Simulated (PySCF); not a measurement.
# RhCl₂O₂ (-2): ligand-field states

Wanted: ligand-field states for RhCl₂O₂ (-2).

Computed with PySCF 2.14.0 and routines of our own; the level stands in each step. Atoms count from 0.

## 1. The system as given

5 atoms, charge -2, states of the metal's open shell are computed; geometry from: model geometry, bond lengths from ionic radii.

## 2. Ligand-field states: state-averaged CASSCF in water

Job settings and geometry (Å):

```
{"job": {"kind": "lf", "basis": {"metal": "x2c-TZVPall", "ligand": "x2c-SVPall"}, "nevpt": true, "solvent": "water"}, "charge": -2, "metal": "Rh", "open_shell": "d5"}
Rh     0.000000     0.000000     0.000000
Cl     1.264397     1.264397     1.264397
Cl    -1.264397    -1.264397     1.264397
O     -1.062324     1.062324    -1.062325
O      1.062324    -1.062324    -1.062325
```

Method: state-averaged CASSCF of the metal d shell, SC-NEVPT2 on the averaged canonical orbitals, state-interaction spin-orbit coupling.

Launch:

```sh
$ OMP_NUM_THREADS=1 python lf_run.py task.json out
```

The driver reads the jobs from task.json and runs them one after another.

Output:

```text
basis functions 127, electrons 97, active (5e, 5o)
stage 1: DIIS on the effective Fock matrix, level shift 0.30
cycle   1  E = -5847.3126717009  dE = -5.847e+03  max|g| = 2.728e+00
cycle   2  E = -5850.4750102043  dE = -3.162e+00  max|g| = 1.109e+00
cycle   3  E = -5852.1987267774  dE = -1.724e+00  max|g| = 5.844e-01
cycle   4  E = -5852.3356483501  dE = -1.369e-01  max|g| = 2.443e-01
cycle   5  E = -5852.4070806179  dE = -7.143e-02  max|g| = 1.305e-01
cycle   6  E = -5852.4270836919  dE = -2.000e-02  max|g| = 4.742e-02
cycle   7  E = -5852.4291833014  dE = -2.100e-03  max|g| = 1.939e-02
cycle   8  E = -5852.4294984288  dE = -3.151e-04  max|g| = 1.288e-02
cycle   9  E = -5852.4297124234  dE = -2.140e-04  max|g| = 6.505e-03
cycle  10  E = -5852.4297654343  dE = -5.301e-05  max|g| = 2.852e-03
cycle  11  E = -5852.4297749393  dE = -9.505e-06  max|g| = 2.332e-03
...
cycle  28  E = -5852.4297845699  dE = -4.111e-10  max|g| = 3.145e-05
cycle  29  E = -5852.4297845700  dE = -1.000e-10  max|g| = 3.086e-05
cycle  30  E = -5852.4297845701  dE = -1.301e-10  max|g| = 2.989e-05
cycle  31  E = -5852.4297845706  dE = -4.693e-10  max|g| = 2.600e-05
cycle  32  E = -5852.4297845709  dE = -3.738e-10  max|g| = 2.220e-05
cycle  33  E = -5852.4297845712  dE = -2.210e-10  max|g| = 1.994e-05
cycle  34  E = -5852.4297845713  dE = -1.901e-10  max|g| = 1.716e-05
cycle  35  E = -5852.4297845715  dE = -1.455e-10  max|g| = 1.456e-05
cycle  36  E = -5852.4297845716  dE = -1.055e-10  max|g| = 1.233e-05
cycle  37  E = -5852.4297845717  dE = -6.639e-11  max|g| = 1.090e-05
cycle  38  E = -5852.4297845717  dE = -4.729e-11  max|g| = 9.379e-06
converged average energy = -5852.4297845717

 mult deg   label        CASSCF/cm-1   NEVPT2/cm-1
   4   1   4B2                 0.0           0.0
   2   1   2B1             -1555.5         112.3
   2   1   2A1              2087.2        4159.1
   4   1   4A1              4769.3        6997.1
   2   1   2B2              8593.7        7088.3
   2   1   2A2              8839.6        8020.4
   2   1   2B2              5574.7        8183.2
   2   1   2B2             13713.4        8447.8
   4   1   4B1              3678.5        8908.0
   6   1   6A1              -204.4        9697.8
   4   1   4A2             11987.0       11032.2
   4   1   4B1              8923.5       11124.3
   2   1   2A1              7378.1       11422.3
   4   1   4A2              6542.5       12128.5
   2   1   2A1             19488.7       13319.0
   2   1   2A1             13290.1       14172.7
   4   1   4A2             18795.2       14263.1
   2   1   2A2             14336.7       14759.0
   4   1   4B1             15599.9       14767.7
   2   1   2B1             11516.7       15238.8
   2   1   2B1             21455.5       16246.4
   2   1   2A2             20270.5       16966.8
   2   1   2B1             15209.4       16969.4
   2   1   2B1             17365.3       17487.9
   2   1   2A2             13866.6       18011.4
   2   1   2B1             18542.4       18083.1
   4   1   4B2             14353.3       18087.7
   2   1   2A2             25775.4       18497.6
   2   1   2A2             18671.1       18591.9
   4   1   4B2             13356.7       18932.2
   2   1   2A1             23718.5       19333.3
   4   1   4A1             17880.3       19339.7
   4   1   4A1             24550.1       19720.9
   4   1   4A1             19760.8       20042.5
   2   1   2B1             27473.8       20845.3
   4   1   4A1             15030.7       21122.8
   2   1   2A2             26953.1       21455.1
   2   1   2A2             23434.0       21464.7
   2   1   2B1             26101.3       22386.5
   2   1   2A1             20593.6       22615.7
   2   1   2B2             22055.3       23392.6
   2   1   2A1             42888.0       23638.8
   4   1   4B2             33369.6       23642.0
   2   1   2B2             29312.4       24112.3
   2   1   2B2             23954.3       24839.4
   4   1   4B2             24960.4       24897.9
   2   1   2A1             26037.0       25515.8
   2   1   2A2             31177.5       25734.4
   2   1   2A1             22607.3       25805.4
   2   1   2B2             29675.6       26651.5
   2   1   2B2             26126.8       26678.8
   2   1   2B2             28647.2       26746.1
   2   1   2A1             28607.5       27172.5
   2   1   2A1             33520.8       27298.7
   2   1   2A1             29613.6       27557.4
   2   1   2B2             40337.8       27980.0
   2   1   2A1             31854.8       28256.8
   2   1   2B2             36019.1       29241.0
   2   1   2A1             39366.8       29364.0
   2   1   2B2             55466.1       30991.7

spin-orbit levels / cm-1
      0.00  x2  4B2 0.51 2B1 0.47
    972.06  x2  4B2 0.97
   1958.77  x2  2B1 0.50 4B2 0.47
   4933.65  x2  2A1 0.90 4B1 0.04
   7536.89  x2  4A1 0.57 2B2 0.33 2B2 0.04
   7960.14  x2  4A1 0.86 2A2 0.10
   8379.06  x2  2B2 0.60 4A1 0.22 2B2 0.13
   8601.78  x2  2B2 0.32 2A2 0.32 4A1 0.15
   9030.16  x2  2B2 0.29 2B2 0.19 2A2 0.14
   9332.28  x2  2B2 0.42 2A2 0.28 4B1 0.16
   9682.48  x2  4B1 0.48 6A1 0.29 2A2 0.09
   9823.09  x2  4B1 0.60 6A1 0.22 2B2 0.07
  10466.91  x2  6A1 0.78 4A2 0.11 4B1 0.05
  10708.36  x2  6A1 0.59 4B1 0.21 4B1 0.08
  10821.91  x2  6A1 0.51 4B1 0.26 4B1 0.12
  11524.02  x2  4A2 0.51 2A1 0.36 4A2 0.04
  12302.95  x2  4A2 0.86 2B2 0.06
  12407.21  x2  4B1 0.60 4A2 0.17 4A2 0.10
  12597.58  x2  4B1 0.64 6A1 0.18 4A2 0.05
  12890.67  x2  4A2 0.26 4B1 0.25 2A1 0.19
  13613.83  x2  4A2 0.72 6A1 0.08 4B1 0.05
  13817.89  x2  2A1 0.30 2A1 0.21 4A2 0.19
  14157.14  x2  4A2 0.39 2A1 0.32 4A2 0.19
  14934.53  x2  2A1 0.72 4A2 0.10 4B1 0.10
  15330.57  x2  4A2 0.82 2A1 0.04
  15705.06  x2  2A2 0.77 4B1 0.10 4A2 0.03
  15847.63  x2  4A2 0.53 4B1 0.16 2A1 0.16
  16054.37  x2  4B1 0.64 4A2 0.11 2B1 0.06
  16278.94  x2  4B1 0.68 2B1 0.14 2A1 0.05
  16350.14  x2  2B1 0.70 4B1 0.12 2A1 0.06
```

It took 26 s on 1 thread of Arm Neoverse N1, shared host; peak memory 0.32 GiB.

Warnings kept with the result: an active orbital is not mainly the metal shell; spin Hamiltonian not valid, low-lying orbital states.

An active orbital is only 54 % metal, under the run's own bar for a metal shell, so levels, ζ, ground spin and magnetism of this run may not be those of the metal's shell and are not read here.

## 3. Ligand-field states: state-averaged CASSCF (nevpt False) in water

Job settings and geometry (Å):

```
{"job": {"kind": "lf", "basis": {"metal": "x2c-TZVPall", "ligand": "x2c-SVPall"}, "nevpt": false, "solvent": "water"}, "charge": -2, "metal": "Rh", "open_shell": "d5"}
Rh     0.000000     0.000000     0.000000
Cl     1.264397     1.264397     1.264397
Cl    -1.264397    -1.264397     1.264397
O     -1.062324     1.062324    -1.062325
O      1.062324    -1.062324    -1.062325
```

With the program's defaults for keys left out, this is: state-averaged CASSCF of the metal d shell, state-interaction spin-orbit coupling.

Output:

```text
basis functions 127, electrons 97, active (5e, 5o)
stage 1: DIIS on the effective Fock matrix, level shift 0.30
cycle   1  E = -5847.3126717009  dE = -5.847e+03  max|g| = 2.728e+00
cycle   2  E = -5850.4750102043  dE = -3.162e+00  max|g| = 1.109e+00
cycle   3  E = -5852.1987267774  dE = -1.724e+00  max|g| = 5.844e-01
cycle   4  E = -5852.3356483501  dE = -1.369e-01  max|g| = 2.443e-01
cycle   5  E = -5852.4070806179  dE = -7.143e-02  max|g| = 1.305e-01
cycle   6  E = -5852.4270836919  dE = -2.000e-02  max|g| = 4.742e-02
cycle   7  E = -5852.4291833014  dE = -2.100e-03  max|g| = 1.939e-02
cycle   8  E = -5852.4294984288  dE = -3.151e-04  max|g| = 1.288e-02
cycle   9  E = -5852.4297124234  dE = -2.140e-04  max|g| = 6.505e-03
cycle  10  E = -5852.4297654343  dE = -5.301e-05  max|g| = 2.852e-03
cycle  11  E = -5852.4297749393  dE = -9.505e-06  max|g| = 2.332e-03
...
cycle  28  E = -5852.4297845699  dE = -4.111e-10  max|g| = 3.145e-05
cycle  29  E = -5852.4297845700  dE = -1.000e-10  max|g| = 3.086e-05
cycle  30  E = -5852.4297845701  dE = -1.301e-10  max|g| = 2.989e-05
cycle  31  E = -5852.4297845706  dE = -4.693e-10  max|g| = 2.600e-05
cycle  32  E = -5852.4297845709  dE = -3.738e-10  max|g| = 2.220e-05
cycle  33  E = -5852.4297845712  dE = -2.210e-10  max|g| = 1.994e-05
cycle  34  E = -5852.4297845713  dE = -1.901e-10  max|g| = 1.716e-05
cycle  35  E = -5852.4297845715  dE = -1.455e-10  max|g| = 1.456e-05
cycle  36  E = -5852.4297845716  dE = -1.055e-10  max|g| = 1.233e-05
cycle  37  E = -5852.4297845717  dE = -6.639e-11  max|g| = 1.090e-05
cycle  38  E = -5852.4297845717  dE = -4.729e-11  max|g| = 9.379e-06
converged average energy = -5852.4297845717

 mult deg   label        CASSCF/cm-1   NEVPT2/cm-1
   2   1   2B1                 0.0
   6   1   6A1              1351.2
   4   1   4B2              1555.5
   2   1   2A1              3642.7
   4   1   4B1              5234.0
   4   1   4A1              6324.8
   2   1   2B2              7130.2
   4   1   4A2              8098.1
   2   1   2A1              8933.7
   2   1   2B2             10149.2
   2   1   2A2             10395.2
   4   1   4B1             10479.1
   2   1   2B1             13072.2
   4   1   4A2             13542.5
   2   1   2A1             14845.7
   4   1   4B2             14912.2
   2   1   2B2             15268.9
   2   1   2A2             15422.1
   2   1   2A2             15892.3
   4   1   4B2             15908.9
   4   1   4A1             16586.3
   2   1   2B1             16765.0
   4   1   4B1             17155.5
   2   1   2B1             18920.9
   4   1   4A1             19435.8
   2   1   2B1             20097.9
   2   1   2A2             20226.6
   4   1   4A2             20350.8
   2   1   2A1             21044.3
   4   1   4A1             21316.4
   2   1   2A2             21826.1
   2   1   2A1             22149.1
   2   1   2B1             23011.0
   2   1   2B2             23610.8
   2   1   2A1             24162.8
   2   1   2A2             24989.6
   2   1   2A1             25274.0
   2   1   2B2             25509.8
   4   1   4A1             26105.6
   4   1   4B2             26515.9
   2   1   2A2             27330.9
   2   1   2A1             27592.5
   2   1   2B1             27656.8
   2   1   2B2             27682.4
   2   1   2A2             28508.6
   2   1   2B1             29029.3
   2   1   2A1             30163.1
   2   1   2B2             30202.7
   4   1   4B1             30704.4
   2   1   2B2             30868.0
   2   1   2A1             31169.2
   2   1   2B2             31231.2
   4   1   4A2             31713.2
   2   1   2A2             32733.1
   2   1   2A1             33410.3
   4   1   4A2             33603.4
   4   1   4B1             33622.8
   4   1   4B2             34925.1
   2   1   2A1             35076.3
   2   1   2B2             35395.9

spin-orbit levels / cm-1
      0.00  x2  2B1 0.72 4B2 0.20 6A1 0.04
   1294.70  x2  6A1 0.55 4B2 0.41
   1688.20  x2  6A1 0.68 4B2 0.15 2B1 0.15
   1886.18  x2  6A1 0.95
   2874.60  x2  4B2 0.58 6A1 0.37
   3073.39  x2  4B2 0.55 6A1 0.31 2A1 0.07
   3942.11  x2  2A1 0.70 4B1 0.16 4B2 0.08
   5968.22  x2  4B1 0.91 4A1 0.05
   6364.03  x2  4B1 0.77 2A1 0.15
   6828.74  x2  4A1 0.59 2B2 0.26 4A2 0.06
   7098.95  x2  4A1 0.96
   7432.79  x2  2B2 0.43 4A1 0.32 4A2 0.16
   8692.26  x2  4A2 0.66 2A1 0.27
   9340.86  x2  4A2 0.73 2B2 0.15 4B1 0.04
  10140.47  x2  2A1 0.63 4A2 0.28
  10806.89  x2  2B2 0.85 2A2 0.07 4B1 0.04
  10877.95  x2  2A2 0.57 4B1 0.33 2B2 0.04
  11455.63  x2  4B1 0.84 2A2 0.12
  11685.63  x2  4B1 0.65 2A2 0.17 2B2 0.07
  13415.27  x2  2B1 0.66 4A2 0.28
  14114.90  x2  4A2 0.76 2B2 0.13 2B1 0.08
  14597.23  x2  4A2 0.72 2B1 0.17 2A1 0.03
  15331.01  x2  4B2 0.69 2A2 0.10 2B1 0.10
  15453.39  x2  2A1 0.56 4B2 0.30 2A2 0.04
  15655.12  x2  4B2 0.49 2A1 0.23 2A2 0.19
  15968.42  x2  2A2 0.55 4A1 0.16 4B2 0.12
  16294.29  x2  2B2 0.49 4B2 0.17 4A2 0.11
  16325.53  x2  4B2 0.36 2B2 0.28 2A2 0.21
  16628.69  x2  4B2 0.87 2B1 0.04
  17176.69  x2  4A1 0.61 2B1 0.17 4B2 0.09
```

Wall time 15 s (1 thread of Arm Neoverse N1, shared host); peak memory 0.32 GiB.

Warnings kept with the result: an active orbital is not mainly the metal shell.

An active orbital is only 54 % metal, under the run's own bar for a metal shell, so levels, ζ, ground spin and magnetism of this run may not be those of the metal's shell and are not read here.

## 4. Ligand-field states: state-averaged CASSCF (soc bare) in water

Job settings and geometry (Å):

```
{"job": {"kind": "lf", "basis": {"metal": "x2c-TZVPall", "ligand": "x2c-SVPall"}, "nevpt": true, "solvent": "water", "soc": "bare"}, "charge": -2, "metal": "Rh", "open_shell": "d5"}
Rh     0.000000     0.000000     0.000000
Cl     1.264397     1.264397     1.264397
Cl    -1.264397    -1.264397     1.264397
O     -1.062324     1.062324    -1.062325
O      1.062324    -1.062324    -1.062325
```

Level: state-averaged CASSCF of the metal d shell, SC-NEVPT2 on the averaged canonical orbitals, state-interaction spin-orbit coupling.

Output:

```text
basis functions 127, electrons 97, active (5e, 5o)
stage 1: DIIS on the effective Fock matrix, level shift 0.30
cycle   1  E = -5847.3126717009  dE = -5.847e+03  max|g| = 2.728e+00
cycle   2  E = -5850.4750102043  dE = -3.162e+00  max|g| = 1.109e+00
cycle   3  E = -5852.1987267774  dE = -1.724e+00  max|g| = 5.844e-01
cycle   4  E = -5852.3356483501  dE = -1.369e-01  max|g| = 2.443e-01
cycle   5  E = -5852.4070806179  dE = -7.143e-02  max|g| = 1.305e-01
cycle   6  E = -5852.4270836919  dE = -2.000e-02  max|g| = 4.742e-02
cycle   7  E = -5852.4291833014  dE = -2.100e-03  max|g| = 1.939e-02
cycle   8  E = -5852.4294984288  dE = -3.151e-04  max|g| = 1.288e-02
cycle   9  E = -5852.4297124234  dE = -2.140e-04  max|g| = 6.505e-03
cycle  10  E = -5852.4297654343  dE = -5.301e-05  max|g| = 2.852e-03
cycle  11  E = -5852.4297749393  dE = -9.505e-06  max|g| = 2.332e-03
...
cycle  28  E = -5852.4297845699  dE = -4.111e-10  max|g| = 3.145e-05
cycle  29  E = -5852.4297845700  dE = -1.000e-10  max|g| = 3.086e-05
cycle  30  E = -5852.4297845701  dE = -1.301e-10  max|g| = 2.989e-05
cycle  31  E = -5852.4297845706  dE = -4.693e-10  max|g| = 2.600e-05
cycle  32  E = -5852.4297845709  dE = -3.738e-10  max|g| = 2.220e-05
cycle  33  E = -5852.4297845712  dE = -2.210e-10  max|g| = 1.994e-05
cycle  34  E = -5852.4297845713  dE = -1.901e-10  max|g| = 1.716e-05
cycle  35  E = -5852.4297845715  dE = -1.455e-10  max|g| = 1.456e-05
cycle  36  E = -5852.4297845716  dE = -1.055e-10  max|g| = 1.233e-05
cycle  37  E = -5852.4297845717  dE = -6.639e-11  max|g| = 1.090e-05
cycle  38  E = -5852.4297845717  dE = -4.729e-11  max|g| = 9.379e-06
converged average energy = -5852.4297845717

 mult deg   label        CASSCF/cm-1   NEVPT2/cm-1
   4   1   4B2                 0.0           0.0
   2   1   2B1             -1555.5         112.3
   2   1   2A1              2087.2        4159.1
   4   1   4A1              4769.3        6997.1
   2   1   2B2              8593.7        7088.3
   2   1   2A2              8839.6        8020.4
   2   1   2B2              5574.7        8183.2
   2   1   2B2             13713.4        8447.8
   4   1   4B1              3678.5        8908.0
   6   1   6A1              -204.4        9697.8
   4   1   4A2             11987.0       11032.2
   4   1   4B1              8923.5       11124.3
   2   1   2A1              7378.1       11422.3
   4   1   4A2              6542.5       12128.5
   2   1   2A1             19488.7       13319.0
   2   1   2A1             13290.1       14172.7
   4   1   4A2             18795.2       14263.1
   2   1   2A2             14336.7       14759.0
   4   1   4B1             15599.9       14767.7
   2   1   2B1             11516.7       15238.8
   2   1   2B1             21455.5       16246.4
   2   1   2A2             20270.5       16966.8
   2   1   2B1             15209.4       16969.4
   2   1   2B1             17365.3       17487.9
   2   1   2A2             13866.6       18011.4
   2   1   2B1             18542.4       18083.1
   4   1   4B2             14353.3       18087.7
   2   1   2A2             25775.4       18497.6
   2   1   2A2             18671.1       18591.9
   4   1   4B2             13356.7       18932.2
   2   1   2A1             23718.5       19333.3
   4   1   4A1             17880.3       19339.7
   4   1   4A1             24550.1       19720.9
   4   1   4A1             19760.8       20042.5
   2   1   2B1             27473.8       20845.3
   4   1   4A1             15030.7       21122.8
   2   1   2A2             26953.1       21455.1
   2   1   2A2             23434.0       21464.7
   2   1   2B1             26101.3       22386.5
   2   1   2A1             20593.6       22615.7
   2   1   2B2             22055.3       23392.6
   2   1   2A1             42888.0       23638.8
   4   1   4B2             33369.6       23642.0
   2   1   2B2             29312.4       24112.3
   2   1   2B2             23954.3       24839.4
   4   1   4B2             24960.4       24897.9
   2   1   2A1             26037.0       25515.8
   2   1   2A2             31177.5       25734.4
   2   1   2A1             22607.3       25805.4
   2   1   2B2             29675.6       26651.5
   2   1   2B2             26126.8       26678.8
   2   1   2B2             28647.2       26746.1
   2   1   2A1             28607.5       27172.5
   2   1   2A1             33520.8       27298.7
   2   1   2A1             29613.6       27557.4
   2   1   2B2             40337.8       27980.0
   2   1   2A1             31854.8       28256.8
   2   1   2B2             36019.1       29241.0
   2   1   2A1             39366.8       29364.0
   2   1   2B2             55466.1       30991.7

spin-orbit levels / cm-1
      0.00  x2  4B2 0.49 2B1 0.46
   1409.25  x2  4B2 0.95
   2742.57  x2  4B2 0.47 2B1 0.47
   5184.77  x2  2A1 0.81 4B1 0.06 4B2 0.03
   7744.49  x2  4A1 0.50 2B2 0.28 2B2 0.09
   8334.21  x2  4A1 0.63 2A2 0.21 2B2 0.08
   8724.57  x2  2B2 0.37 2B2 0.29 4A1 0.15
   8965.24  x2  4A1 0.30 2B2 0.22 2B2 0.19
   9351.65  x2  4A1 0.25 2B2 0.22 2B2 0.14
   9720.43  x2  2B2 0.28 2A2 0.28 4B1 0.24
   9967.10  x2  6A1 0.36 4B1 0.27 2A2 0.13
  10280.63  x2  4B1 0.47 6A1 0.22 2B2 0.11
  10757.36  x2  6A1 0.69 4A2 0.17 4B1 0.05
  11205.67  x2  6A1 0.37 4B1 0.26 4B1 0.16
  11449.75  x2  6A1 0.37 4B1 0.27 2B2 0.08
  11852.73  x2  4A2 0.40 2A1 0.26 4B1 0.09
  12879.93  x2  4B1 0.34 4A2 0.23 4A2 0.18
  13006.43  x2  4A2 0.65 4B1 0.13 2B2 0.10
  13366.03  x2  4B1 0.42 6A1 0.20 4A2 0.11
  13689.97  x2  4B1 0.36 6A1 0.16 4A2 0.16
  14381.37  x2  2A1 0.41 4A2 0.16 2A1 0.16
  14522.15  x2  4A2 0.54 6A1 0.11 4B1 0.10
  15011.49  x2  4A2 0.43 2A1 0.18 4A2 0.14
  15308.94  x2  2A1 0.67 4B1 0.10 4A2 0.06
  15840.40  x2  4A2 0.61 2A2 0.10 2B1 0.06
  16196.57  x2  2A2 0.64 4A2 0.15 4B1 0.08
  16580.68  x2  4B1 0.49 4A2 0.23 2A1 0.07
  16749.19  x2  2B1 0.46 4A2 0.20 4B1 0.10
  16968.20  x2  2B1 0.32 4B1 0.32 2A1 0.11
  17160.42  x2  4B1 0.57 2A1 0.11 4A2 0.11
```

It took 22 s on 1 thread of Arm Neoverse N1, shared host; peak memory 0.32 GiB.

Warnings kept with the result: an active orbital is not mainly the metal shell; spin Hamiltonian not valid, low-lying orbital states.

An active orbital is only 54 % metal, under the run's own bar for a metal shell, so levels, ζ, ground spin and magnetism of this run may not be those of the metal's shell and are not read here.

## 5. Results

| quantity | value |
| --- | --- |
| ligand-field states | no level gives a usable value |

Steps 2, 3, 4 are set aside: its active space failed the test for the metal's shell. The bare spin-orbit operator lacks the screening by other electrons, so its ζ comes out too large.
